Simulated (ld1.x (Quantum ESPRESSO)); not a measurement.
**Pseudopotential generation for Ge: ultrasoft, PBE**

Task: generate the file, and judge it by its errors in other configurations, its logarithmic derivatives, its ghosts and its cutoff.

The numbers are computed with ld1.x (Quantum ESPRESSO) 7.5 (PBE, scalar-relativistic, spin-unpolarised reference atom).

## (1) Settings

Typed settings, in words:

```
element                 : germanium (Ge, Z = 32)
type                    : ultrasoft
frozen core             : [Ar] 3d10
valence charge          : 4
reference configuration : 4s2 4p2
partial waves           : 4s (bound): rcut 1.65, rcutus 2.05 bohr; 4s channel at 1.75 Ry: rcut 1.65, rcutus 2.05 bohr; 4p (bound): rcut 1.90, rcutus 2.00 bohr; 4p channel at 3.1 Ry: rcut 1.90, rcutus 2.00 bohr; 4d channel at 0.35 Ry: rcut 1.40, rcutus 1.95 bohr; 4d channel at 2.3 Ry: rcut 1.40, rcutus 1.95 bohr
local potential         : all-electron potential smoothed inside 1.95 bohr (lloc = -2)
core correction         : Bessel-smoothed model core inside 1.90 bohr
augmentation charge     : PSQ, inside the norm-conserving radii
```

An earlier all-electron run gives the scale for the radii.

All-electron outer shells of the reference configuration (PBE, scalar-relativistic, ld1.x):

```tsv
shell	level (eV)	outermost node (bohr)	outermost maximum (bohr)
3p	-115.62	0.23	0.54
3d	-29.31	–	0.50
4s	-11.73	0.77	1.75
4p	-3.90	0.82	2.22
```

## (2) Generation

Ge.in

```
 &input
   title='Ge', zed=32., rel=1, dft='PBE', iswitch=3,
   config='[Ar] 3d10 4s2 4p2 4d-2',
   nld=3, rlderiv=2.25, eminld=-3.0, emaxld=5.0, deld=0.02
 /
 &inputp
   pseudotype=3, tm=.true., lloc=-2, rcloc=1.95,
   nlcc=.true., new_core_ps=.true., rcore=1.90,
   which_augfun='PSQ', rmatch_augfun_nc=.true.,
   file_pseudopw='Ge.UPF', file_wfcaegen='ae.wfc', file_wfcncgen='nc.wfc', file_beta='beta', file_chi='chi', file_wfcusgen='us.wfc'
 /
6
4S  1  0   2.00   0.00  1.65  2.05  0.0
4S  1  0   0.00   1.75  1.65  2.05  0.0
4P  2  1   2.00   0.00  1.90  2.00  0.0
4P  2  1   0.00   3.10  1.90  2.00  0.0
4D  3  2  -2.00   0.35  1.40  1.95  0.0
4D  3  2  -2.00   2.30  1.40  1.95  0.0
 &test
   configts(1)='4s2 4p2'
 /
```

Launch:

```sh
ld1.x < Ge.in > Ge.out
```

What the program wrote to Ge.out (without the banner and most projector matrices):

```text
     Program LD1 v.7.5
     --------------------------- All-electron run ----------------------------

     Ge
     scalar relativistic calculation

     atomic number is 32.00
     dft =PBE   lsd =0 sic =0 latt =0  beta=0.20 tr2=1.0E-14
     Exchange-correlation= PBE
                           (   1   4   3   4   0   0   0)
     mesh =1207 r(mesh) = 100.41023 a.u. xmin = -7.00 dx = 0.01250
     1 Ry =  13.60569312 eV, c = 137.03599908

     n l     nl                  e(Ry)          e(Ha)          e(eV)
     1 0     1S 1( 2.00)      -805.6314      -402.8157    -10961.1741
     2 0     2S 1( 2.00)      -100.8250       -50.4125     -1371.7939
     2 1     2P 1( 6.00)       -88.1036       -44.0518     -1198.7111
     3 0     3S 1( 2.00)       -12.3839        -6.1919      -168.4909
     3 1     3P 1( 6.00)        -8.4979        -4.2490      -115.6205
     3 2     3D 1(10.00)        -2.1543        -1.0772       -29.3109
     4 0     4S 1( 2.00)        -0.8622        -0.4311       -11.7311
     4 1     4P 1( 2.00)        -0.2863        -0.1431        -3.8953

     final scf error:  3.0E-15 reached in  36 iterations

     Etot =   -4197.669992 Ry,   -2098.834996 Ha,  -57112.209742 eV

     Ekin =    4273.695468 Ry,    2136.847734 Ha,   58146.589038 eV
     Encl =  -10116.689522 Ry,   -5058.344761 Ha, -137644.573051 eV
     Eh   =    1804.321722 Ry,     902.160861 Ha,   24549.047641 eV
     Exc  =    -158.997660 Ry,     -79.498830 Ha,   -2163.273369 eV

     normalization and overlap integrals

     s(1S/1S) =  1.000000  <r> =   0.0470  <r2> =    0.0030  r(max) =   0.0309
     s(2S/2S) =  1.000000  <r> =   0.2100  <r2> =    0.0520  r(max) =   0.1754
     s(2P/2P) =  1.000000  <r> =   0.1837  <r2> =    0.0414  r(max) =   0.1418
     s(3S/3S) =  1.000000  <r> =   0.6242  <r2> =    0.4495  r(max) =   0.5402
     s(3P/3P) =  1.000000  <r> =   0.6470  <r2> =    0.4929  r(max) =   0.5402
     s(3D/3D) =  1.000000  <r> =   0.7365  <r2> =    0.6969  r(max) =   0.5012
     s(4S/4S) =  1.000000  <r> =   2.1162  <r2> =    5.1841  r(max) =   1.7494
     s(4P/4P) =  1.000000  <r> =   2.8993  <r2> =   10.0650  r(max) =   2.2184

     ------------------------ End of All-electron run ------------------------

     --------------------- Generating US pseudopotential ---------------------

      Generating local potential from pseudized AE potential:
      Matching radius rcloc =   1.9500
      Enforcing V''(0)=0 (lloc=-2)

      Local pseudo, rcloc= 1.933 Estimated cut-off energy=     8.27 Ry

      Computing core charge for nlcc:

       r > 1.91 : true rho core
      Core charge pseudized with two Bessel functions
      Integrated core pseudo-charge :   2.97
      Wfc-us  4S rcutus= 2.032  Estimated cut-off energy=    11.28 Ry
      Wfc-us  4S rcutus= 2.032  Estimated cut-off energy=    18.83 Ry
      Wfc-us  4P rcutus= 1.982  Estimated cut-off energy=    18.70 Ry
      Wfc-us  4P rcutus= 1.982  Estimated cut-off energy=    27.87 Ry
      Wfc-us  4D rcutus= 1.933  Estimated cut-off energy=    27.34 Ry
      Wfc-us  4D rcutus= 1.933  Estimated cut-off energy=    29.77 Ry

     Q pseudized with Bessel functions
     Expected ecutrho=     193.6339 due to l1=  2   l2=  2

     ------------------- End of pseudopotential generation -------------------

     [... the all-electron block is printed once more ...]


     Computing logarithmic derivative in   2.26038
     Computing logarithmic derivative in   2.26038
     Computing the partial wave expansion
     R is outside the sphere for l=    0 j= 0.00
     R is outside the sphere for l=    0 j= 0.00
     R is outside the sphere for l=    1 j= 0.00
     R is outside the sphere for l=    1 j= 0.00
     R is outside the sphere for l=    2 j= 0.00
     R is outside the sphere for l=    2 j= 0.00

     ---------------------- Testing the pseudopotential ----------------------

     Ge
     scalar relativistic calculation

     atomic number is 32.00   valence charge is  4.00
     dft =PBE   lsd =0 sic =0 latt =0  beta=0.20 tr2=1.0E-14
     mesh =1207 r(mesh) = 100.41023 xmin = -7.00 dx = 0.01250

     n l     nl             e AE (Ry)        e PS (Ry)    De AE-PS (Ry)
     1 0     4S   1( 2.00)       -0.86222       -0.86222        0.00000
     2 1     4P   1( 2.00)       -0.28630       -0.28630        0.00000

     eps = 7.9E-16  iter =  3

     Etot =   -4197.669992 Ry,   -2098.834996 Ha,  -57112.209742 eV
     Etotps =   -10.523406 Ry,      -5.261703 Ha,    -143.178235 eV

     Ekin =       2.783316 Ry,       1.391658 Ha,      37.868947 eV
     Encl =     -14.501889 Ry,      -7.250945 Ha,    -197.308253 eV
     Ehrt =       5.823409 Ry,       2.911704 Ha,      79.231511 eV
     Ecxc =      -5.275589 Ry,      -2.637794 Ha,     -71.778042 eV
     (Ecc =      -2.830261 Ry,      -1.415130 Ha,     -38.507663 eV)
     Epseu=       0.647347 Ry,       0.323673 Ha,       8.807601 eV

     ---------------------- End of pseudopotential test ----------------------
```

Run time: 1.6 s. Hardware: 1 thread of Neoverse-V1, shared host. This counts the later configuration tests of the new file too.

Partial waves on a coarse radial grid (AE all-electron, PS pseudo):

| r (bohr) | 4s AE | 4s PS | 4p AE | 4p PS |
| --- | --- | --- | --- | --- |
| 0.103 | 0.1643 | 0.0813 | 0.1475 | 0.0046 |
| 0.205 | 0.1215 | 0.1608 | 0.0361 | 0.0181 |
| 0.308 | -0.1582 | 0.2389 | -0.1393 | 0.0401 |
| 0.410 | -0.3253 | 0.3132 | -0.2340 | 0.0693 |
| 0.513 | -0.3339 | 0.3842 | -0.2400 | 0.1053 |
| 0.615 | -0.2342 | 0.4499 | -0.1858 | 0.1458 |
| 0.718 | -0.0808 | 0.5107 | -0.0990 | 0.1903 |
| 0.820 | 0.0847 | 0.5650 | -0.0008 | 0.2364 |
| 0.923 | 0.2433 | 0.6134 | 0.0989 | 0.2837 |
| 1.025 | 0.3811 | 0.6549 | 0.1916 | 0.3299 |
| 1.128 | 0.4966 | 0.6900 | 0.2760 | 0.3749 |
| 1.230 | 0.5870 | 0.7180 | 0.3492 | 0.4169 |
| 1.332 | 0.6553 | 0.7395 | 0.4119 | 0.4558 |
| 1.435 | 0.7043 | 0.7547 | 0.4651 | 0.4914 |
| 1.538 | 0.7360 | 0.7636 | 0.5088 | 0.5230 |
| 1.640 | 0.7531 | 0.7664 | 0.5436 | 0.5502 |
| 1.743 | 0.7583 | 0.7634 | 0.5711 | 0.5734 |
| 1.845 | 0.7537 | 0.7550 | 0.5915 | 0.5919 |
| 1.948 | 0.7412 | 0.7413 | 0.6059 | 0.6060 |
| 2.050 | 0.7226 | 0.7226 | 0.6150 | 0.6150 |
| 2.153 | 0.6992 | 0.6992 | 0.6194 | 0.6194 |
| 2.255 | 0.6725 | 0.6725 | 0.6198 | 0.6198 |
| 2.358 | 0.6431 | 0.6431 | 0.6168 | 0.6168 |
| 2.460 | 0.6124 | 0.6124 | 0.6108 | 0.6108 |
| 2.562 | 0.5808 | 0.5808 | 0.6025 | 0.6025 |
| 2.665 | 0.5486 | 0.5486 | 0.5920 | 0.5920 |

## (3) Configuration tests

Ge.test.in

```
 &input
   title='Ge', zed=32., rel=1, dft='PBE', iswitch=2,
   config='[Ar] 3d10 4s2 4p2 4d-2'
 /
 &test
   file_pseudo='Ge.UPF', nconf=8,
   configts(1)='4s2 4p2',
   configts(2)='4s2 4p1',
   configts(3)='4s2 4p0',
   configts(4)='4s1 4p0',
   configts(5)='4s1 4p2',
   configts(6)='4s2 4p1.5',
   configts(7)='4s1 4p3',
   configts(8)='4s0 4p4'
 /
```

Launch:

```sh
ld1.x < Ge.test.in > Ge.test.out
```

Ge.test.out, the pseudopotential blocks:

```text
     ---------------------- Testing the pseudopotential ----------------------

     Ge
     scalar relativistic calculation

     atomic number is 32.00   valence charge is  4.00
     dft =PBE   lsd =0 sic =0 latt =0  beta=0.20 tr2=1.0E-14
     mesh =1207 r(mesh) = 100.41023 xmin = -7.00 dx = 0.01250

     n l     nl             e AE (Ry)        e PS (Ry)    De AE-PS (Ry)
     1 0     4S   1( 2.00)       -0.86222       -0.86222        0.00000
     2 1     4P   1( 2.00)       -0.28630       -0.28630        0.00000

     eps = 7.9E-16  iter =  3

     Etot =   -4197.669992 Ry,   -2098.834996 Ha,  -57112.209742 eV
     Etotps =   -10.523406 Ry,      -5.261703 Ha,    -143.178235 eV

     Ekin =       2.783316 Ry,       1.391658 Ha,      37.868947 eV
     Encl =     -14.501889 Ry,      -7.250945 Ha,    -197.308253 eV
     Ehrt =       5.823409 Ry,       2.911704 Ha,      79.231511 eV
     Ecxc =      -5.275589 Ry,      -2.637794 Ha,     -71.778042 eV
     (Ecc =      -2.830261 Ry,      -1.415130 Ha,     -38.507663 eV)
     Epseu=       0.647347 Ry,       0.323673 Ha,       8.807601 eV

     ---------------------- End of pseudopotential test ----------------------

     ---------------------- Testing the pseudopotential ----------------------

     Ge
     [...]
     n l     nl             e AE (Ry)        e PS (Ry)    De AE-PS (Ry)
     1 0     4S   1( 2.00)       -1.45956       -1.46205        0.00248
     2 1     4P   1( 1.00)       -0.82628       -0.82759        0.00131

     eps = 1.2E-16  iter =  9

     Etot =   -4197.122869 Ry,   -2098.561434 Ha,  -57104.765750 eV
     Etotps =    -9.975768 Ry,      -4.987884 Ha,    -135.727234 eV
     dEtot_ae =       0.547123 Ry
     dEtot_ps =       0.547638 Ry,   Delta E=      -0.000515 Ry

     [...]
     ---------------------- End of pseudopotential test ----------------------

     ---------------------- Testing the pseudopotential ----------------------

     Ge
     [...]
     n l     nl             e AE (Ry)        e PS (Ry)    De AE-PS (Ry)
     1 0     4S   1( 2.00)       -2.14976       -2.15935        0.00959  !
     2 1     4P   1( 0.00)       -1.45571       -1.46212        0.00641  !

     eps = 2.1E-15  iter =  7

     Etot =   -4195.988126 Ry,   -2097.994063 Ha,  -57089.326796 eV
     Etotps =    -8.837424 Ry,      -4.418712 Ha,    -120.239279 eV
     dEtot_ae =       1.681865 Ry
     dEtot_ps =       1.685982 Ry,   Delta E=      -0.004117 Ry

     [...]
     ---------------------- End of pseudopotential test ----------------------

     ---------------------- Testing the pseudopotential ----------------------

     Ge
     [...]
     n l     nl             e AE (Ry)        e PS (Ry)    De AE-PS (Ry)
     1 0     4S   1( 1.00)       -2.97339       -2.99626        0.02287  !
     2 1     4P   1( 0.00)       -2.20993       -2.22788        0.01795  !

     eps = 1.6E-16  iter =  7

     Etot =   -4193.431031 Ry,   -2096.715516 Ha,  -57054.535744 eV
     Etotps =    -6.263816 Ry,      -3.131908 Ha,     -85.223556 eV
     dEtot_ae =       4.238961 Ry
     dEtot_ps =       4.259590 Ry,   Delta E=      -0.020630 Ry

     [...]
     ---------------------- End of pseudopotential test ----------------------

     ---------------------- Testing the pseudopotential ----------------------

     Ge
     [...]
     n l     nl             e AE (Ry)        e PS (Ry)    De AE-PS (Ry)
     1 0     4S   1( 1.00)       -1.53157       -1.53596        0.00439
     2 1     4P   1( 2.00)       -0.88375       -0.88659        0.00284

     eps = 7.9E-15  iter =  8

     Etot =   -4196.482228 Ry,   -2098.241114 Ha,  -57096.049396 eV
     Etotps =    -9.333691 Ry,      -4.666846 Ha,    -126.991338 eV
     dEtot_ae =       1.187763 Ry
     dEtot_ps =       1.189715 Ry,   Delta E=      -0.001952 Ry

     [...]
     ---------------------- End of pseudopotential test ----------------------

     ---------------------- Testing the pseudopotential ----------------------

     Ge
     [...]
     n l     nl             e AE (Ry)        e PS (Ry)    De AE-PS (Ry)
     1 0     4S   1( 2.00)       -1.14653       -1.14733        0.00080
     2 1     4P   1( 1.50)       -0.54268       -0.54301        0.00034

     eps = 3.4E-15  iter =  6

     Etot =   -4197.464058 Ry,   -2098.732029 Ha,  -57109.407861 eV
     Etotps =   -10.317377 Ry,      -5.158689 Ha,    -140.375069 eV
     dEtot_ae =       0.205934 Ry
     dEtot_ps =       0.206029 Ry,   Delta E=      -0.000094 Ry

     [...]
     ---------------------- End of pseudopotential test ----------------------

     ---------------------- Testing the pseudopotential ----------------------

     Ge
     [...]
     n l     nl             e AE (Ry)        e PS (Ry)    De AE-PS (Ry)
     1 0     4S   1( 1.00)       -0.93246       -0.93361        0.00115
     2 1     4P   1( 3.00)       -0.33685       -0.33751        0.00066

     eps = 1.0E-14  iter =  7

     Etot =   -4197.084042 Ry,   -2098.542021 Ha,  -57104.237489 eV
     Etotps =    -9.937126 Ry,      -4.968563 Ha,    -135.201487 eV
     dEtot_ae =       0.585950 Ry
     dEtot_ps =       0.586280 Ry,   Delta E=      -0.000330 Ry

     [...]
     ---------------------- End of pseudopotential test ----------------------

     ---------------------- Testing the pseudopotential ----------------------

     Ge
     [...]
     n l     nl             e AE (Ry)        e PS (Ry)    De AE-PS (Ry)
     1 0     4S   1( 0.00)       -0.99555       -0.99751        0.00197
     2 1     4P   1( 4.00)       -0.38263       -0.38394        0.00131

     eps = 1.8E-15  iter =  7

     Etot =   -4196.479660 Ry,   -2098.239830 Ha,  -57096.014458 eV
     Etotps =    -9.332096 Ry,      -4.666048 Ha,    -126.969637 eV
     dEtot_ae =       1.190331 Ry
     dEtot_ps =       1.191310 Ry,   Delta E=      -0.000979 Ry

     [...]
     ---------------------- End of pseudopotential test ----------------------
```

Energies count from the reference configuration 4s2 4p2; the error is all-electron less pseudo.

```csv
valence configuration,charge,ΔE all-electron (eV),error AE − PS (meV)
4s2 4p1,+1,7.444,-7.0
4s2 4p0,+2,22.883,-56
4s1 4p0,+3,57.674,-281
4s1 4p2,+1,16.160,-27
4s2 4p1.5,+0.5,2.802,-1.3
4s1 4p3,0,7.972,-4.5
4s0 4p4,0,16.195,-13
```

## (4) Logarithmic derivatives

Taken from the files of the generation run. The phase is arctan(r·u′/u) with u = r·R, unwrapped, with energies in Ry. A pole is an energy at which the radial function vanishes at the test radius. The pseudo phase is shifted by a multiple of π to meet the all-electron one at the reference energy. Levels narrower than the energy grid can be missing from the poles. The last column is the largest difference on the grid between −1 and +1 Ry.

```tsv
channel	radius (bohr)	reference (Ry)	poles AE	poles PS	window around the reference with phases within 0.05 rad (Ry)	largest difference near zero (rad)
s	2.26	-0.86	0.89	0.89	below 4.9	0.000
p	2.26	-0.29	2.23	2.23	the whole range	0.000
d	2.26	0.35	-2.10, 4.58	-0.58, 4.72	above -0.5	3.097
```

Phases (rad) along the scan:

| E (Ry) | d AE | d PS | s AE | s PS |
| --- | --- | --- | --- | --- |
| -3.00 | 1.304 | 1.332 | 1.205 | 1.205 |
| -2.52 | 1.242 | 1.314 | 1.127 | 1.127 |
| -2.04 | -1.687 | 1.291 | 0.981 | 0.980 |
| -1.56 | -1.835 | 1.262 | 0.628 | 0.628 |
| -1.08 | -1.888 | 1.218 | -0.294 | -0.295 |
| -0.60 | -1.947 | -0.982 | -1.074 | -1.074 |
| -0.12 | -2.029 | -2.026 | -1.357 | -1.357 |
| 0.36 | -2.165 | -2.165 | -1.487 | -1.487 |
| 0.84 | -2.429 | -2.428 | -1.565 | -1.565 |
| 1.32 | -3.004 | -3.000 | -1.620 | -1.620 |
| 1.80 | -3.787 | -3.785 | -1.667 | -1.667 |
| 2.28 | -4.231 | -4.231 | -1.711 | -1.711 |
| 2.76 | -4.438 | -4.437 | -1.758 | -1.758 |
| 3.24 | -4.552 | -4.550 | -1.815 | -1.816 |
| 3.72 | -4.625 | -4.621 | -1.891 | -1.894 |
| 4.20 | -4.678 | -4.671 | -2.010 | -2.019 |
| 4.68 | -4.721 | -4.709 | -2.227 | -2.257 |

## (5) Plane-wave convergence, by spherical Bessel functions

A separate test, outside the generator: the pseudo-atom's Hamiltonian at the reference potential is diagonalised in spherical Bessel functions j_l(qr) that vanish at 20 bohr, with q² up to the cutoff.

All-electron valence levels (Ry): 4s -0.8622, 4p -0.2863. The lowest levels of each channel (Ry) by cutoff; the last column sums, over occupied levels, occupation times the distance from the level at 400 Ry. A positive value is a state of the box, at any cutoff.

| cutoff (Ry) | s #1 | p #1 | d #1 | f #1 | Σ f·Δε (mRy) |
| --- | --- | --- | --- | --- | --- |
| 6 | -0.8622 | -0.2834 | 0.0541 | 0.1080 | 6.5 |
| 8 | -0.8623 | -0.2855 | 0.0541 | 0.1080 | 2.3 |
| 10 | -0.8623 | -0.2861 | 0.0541 | 0.1080 | 1.2 |
| 12 | -0.8623 | -0.2862 | 0.0541 | 0.1080 | 0.8 |
| 15 | -0.8623 | -0.2863 | 0.0541 | 0.1080 | 0.5 |
| 18 | -0.8624 | -0.2864 | 0.0541 | 0.1080 | 0.2 |
| 400 | -0.8625 | -0.2865 | -0.5905 | 0.1080 | 0.0 |

The sum stays within 10 mRy from 6 Ry or less and within 1 mRy from 12 Ry. The sum leaves out empty levels, which can need more. Ghost test: ghost state, bound below the all-electron valence or empty levels of the same l: d at -8.0 eV.

## (6) Results

```
                                                quantity                   value
               cutoffs for 10 and 1 mRy, occupied levels  6 Ry or less and 12 Ry
                                            bound ghosts           d at -8.03 eV
                            largest test error (AE − PS)   -281 meV, for 4s1 4p0
largest phase difference near zero energy, channels read               3.097 rad
         lowest eigenvalue of the overlap (Bessel basis)               0.439 (s)
               density cutoff estimated by the generator                  194 Ry
```

What this shows: It has a bound ghost (d), a state that the atom doesn't have, and that rules the file out. By total energies transferability is poor: the largest error is 281 meV on 57.7 eV, for 4s1 4p0. That test lies far up in energy; among those under 40 eV, nearer to bonding, the largest error is 56 meV. By its cutoff, 6 Ry or less for the looser tolerance, it is soft on the atom at that tolerance. The slowest level is 4p: taken alone it needs 10 Ry to come within 1 mRy, against 6 Ry or less for 4s. Near zero energy the largest phase difference among the channels read is 3.10 rad, in the d channel. A step near π is an extra or missing state, not a misfit of shape. The pseudo curves have a pole with no partner nearby in the atom's: d at -0.58 Ry. These are tests on the free atom; a crystal test is still owed.
